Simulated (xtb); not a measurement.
**CH5BO2Si (SMILES O=CB(O)[SiH3]): GFN2-xTB**

Aim: a structure relaxation of CH5BO2Si. 

The results are computed with xtb 6.7.1.

5 further runs of the same task are left out: 1 that didn't finish, 4 set aside as unsound or not needed.

### Step 1. The system as given

CH5BO2Si: 10 atoms, total charge 0, spin state singlet. As SMILES, `O=CB(O)[SiH3]`. Geometry: a rough force-field guess. This is one conformer, not always the lowest. The run starts from this shape.

Bond lengths: O1–C2 1.168 Å, C2–B3 1.554 Å, B3–O4 1.427 Å, B3–Si5 1.974 Å, C2–H6 1.080 Å, O4–H7 0.993 Å, Si5–H8 1.462 Å, Si5–H9 1.532 Å, Si5–H10 1.442 Å. Some angles: O1–C2–B3 119.8°, C2–B3–O4 125.5°, C2–B3–Si5 119.1°, O4–B3–Si5 115.4°, O1–C2–H6 119.4°, B3–C2–H6 120.8°, B3–O4–H7 104.7°, B3–Si5–H8 111.3°, B3–Si5–H9 108.7°, B3–Si5–H10 110.5°.

### Step 2. A geometry optimisation at GFN2-xTB

input.inp reads:

```
$chrg 0
$spin 0
$end
```

struc.sdf reads:

```

     RDKit          3D

 10  9  0  0  0  0  0  0  0  0999 V2000
   -2.5880   -0.6052    0.3968 O   0  0  0  0  0  0  0  0  0  0  0  0
   -1.4572   -0.5335    0.6799 C   0  0  0  0  0  0  0  0  0  0  0  0
   -0.4300   -0.0169   -0.3662 B   0  0  0  0  0  0  0  0  0  0  0  0
   -0.7442    0.4319   -1.6842 O   0  0  0  0  0  0  0  0  0  0  0  0
    1.4868    0.0102    0.1045 Si  0  0  0  0  0  4  0  0  0  0  0  0
   -1.1360   -0.8451    1.6625 H   0  0  0  0  0  0  0  0  0  0  0  0
   -0.9662    1.3933   -1.5768 H   0  0  0  0  0  0  0  0  0  0  0  0
    1.9680   -1.3268    0.4489 H   0  0  0  0  0  0  0  0  0  0  0  0
    1.6808    0.9125    1.3279 H   0  0  0  0  0  0  0  0  0  0  0  0
    2.2690    0.5285   -0.9904 H   0  0  0  0  0  0  0  0  0  0  0  0
  2  1  2  0
  3  2  1  0
  4  3  1  0
  5  3  1  0
  6  2  1  0
  7  4  1  0
  8  5  1  0
  9  5  1  0
 10  5  1  0
M  END
$$$$
```

Launch:

```bash
xtb struc.sdf --input input.inp --gfn 2 --json -o > struc.out 2> xtb.err
```

Standard output:

```text
* xtb version 6.7.1
[...]
          :  # basis functions                  31          :
[...]
          :  # electrons                        28          :
[...]
          :  Hamiltonian                  GFN2-xTB          :
[...]
          :  net charge                          0          :
          :  unpaired electrons                  0          :
[...]
   *** convergence criteria satisfied after 13 iterations ***
[...]
   *** GEOMETRY OPTIMIZATION CONVERGED AFTER 19 ITERATIONS ***
[...]
   *** convergence criteria satisfied after 3 iterations ***
[...]
         ::                     SUMMARY                     ::
         :::::::::::::::::::::::::::::::::::::::::::::::::::::
         :: total energy             -15.765380664057 Eh    ::
         :: gradient norm              0.000693483056 Eh/a0 ::
         :: HOMO-LUMO gap              2.034195694415 eV    ::
         ::.................................................::
         :: SCC energy               -15.891936213870 Eh    ::
         :: -> isotropic ES            0.062802986183 Eh    ::
         :: -> anisotropic ES          0.004430916436 Eh    ::
         :: -> anisotropic XC          0.001762999909 Eh    ::
         :: -> dispersion             -0.005215698519 Eh    ::
         :: repulsion energy           0.126555549813 Eh    ::
         :: add. restraining           0.000000000000 Eh    ::
         :: total charge               0.000000000000 e     ::
         :::::::::::::::::::::::::::::::::::::::::::::::::::::
[...]
        14        2.0000           -0.3738054             -10.1718 (HOMO)
        15                         -0.2990500              -8.1376 (LUMO)
[...]
     #   Z          covCN         q      C6AA      α(0)
     1   8          0.856    -0.338    20.485     6.068
     2   6          2.671     0.110    25.553     8.272
     3   5          2.618     0.245    18.136     7.207
     4   8          1.594    -0.402    20.920     6.173
     5  14          3.686     0.385   100.136    19.170
     6   1          0.921     0.004     2.989     2.704
     7   1          0.805     0.314     0.680     1.295
     8   1          0.916    -0.114     6.066     3.852
     9   1          0.916    -0.106     5.763     3.755
    10   1          0.918    -0.099     5.533     3.679
[...]
     #   Z sym  total        # sym  WBO       # sym  WBO       # sym  WBO
 ---------------------------------------------------------------------------
     1   8      2.068 --     2      1.926
     2   6      3.834 --     1      1.926     3      0.943     6      0.938
     3   5      3.353 --     4      1.394     2      0.943     5      0.851
     4   8      2.292 --     3      1.394     7      0.869
     5  14      3.575 --    10      0.904     8      0.901     9      0.895
                             3      0.851
     6   1      1.000 --     2      0.938
     7   1      0.901 --     4      0.869
     8   1      0.987 --     5      0.901
     9   1      0.989 --     5      0.895
    10   1      0.990 --     5      0.904
 ---------------------------------------------------------------------------
[...]
molecular dipole:
                 x           y           z       tot (Debye)
 q only:        0.564       0.506      -0.015
   full:       -0.065       0.602      -0.059       1.546
molecular quadrupole (traceless):
[...]
          | TOTAL ENERGY              -15.765380664057 Eh   |
          | GRADIENT NORM               0.000693483056 Eh/α |
          | HOMO-LUMO GAP               2.034195694415 eV   |
           -------------------------------------------------
[...]
```

Standard error:

```text
normal termination of xtb
```

Run time: 0.1 s. Hardware: 1 thread of Arm Neoverse V1, shared host.

Steps, from the record of the run:

```csv
step,energy from the first frame kept (eV)
0,0.0000
1,-0.4098
2,-0.6501
3,-0.8041
4,-0.9231
5,-1.0549
6,-1.1577
7,-1.2195
8,-1.2751
9,-1.3054
10,-1.3322
11,-1.3452
12,-1.3523
13,-1.3566
14,-1.3602
15,-1.3630
16,-1.3641
17,-1.3644
18,-1.3645
```

After the run. Bond lengths: O1–C2 1.215 Å, C2–B3 1.609 Å, B3–O4 1.326 Å, B3–Si5 1.974 Å, C2–H6 1.115 Å, O4–H7 0.964 Å, Si5–H8 1.470 Å, Si5–H9 1.471 Å, Si5–H10 1.466 Å. Some angles: O1–C2–B3 122.4°, C2–B3–O4 117.4°, C2–B3–Si5 123.2°, O4–B3–Si5 119.3°, O1–C2–H6 118.5°, B3–C2–H6 119.1°, B3–O4–H7 117.3°, B3–Si5–H8 113.5°, B3–Si5–H9 111.1°, B3–Si5–H10 114.2°.

### Step 3. Summary of results

Level: GFN2-xTB.

```
                      quantity          value
       total energy at the end   -15.76538 Eh
                 dipole moment         1.55 D
                   HOMO energy      -10.17 eV
                   LUMO energy       -8.14 eV
                 HOMO–LUMO gap        2.03 eV
             dispersion energy  -13.69 kJ/mol
mean polarisability (D4 model)     62.2 bohr³
```

In words: At the final geometry: Bond lengths: O1–C2 1.215 Å, C2–B3 1.609 Å, B3–O4 1.326 Å, B3–Si5 1.974 Å, C2–H6 1.115 Å, O4–H7 0.964 Å, Si5–H8 1.470 Å, Si5–H9 1.471 Å, Si5–H10 1.466 Å. Some angles: O1–C2–B3 122.4°, C2–B3–O4 117.4°, C2–B3–Si5 123.2°, O4–B3–Si5 119.3°, O1–C2–H6 118.5°, B3–C2–H6 119.1°, B3–O4–H7 117.3°, B3–Si5–H8 113.5°, B3–Si5–H9 111.1°, B3–Si5–H10 114.2°. The optimisation took 19 steps and changed the energy by -1.365 eV.
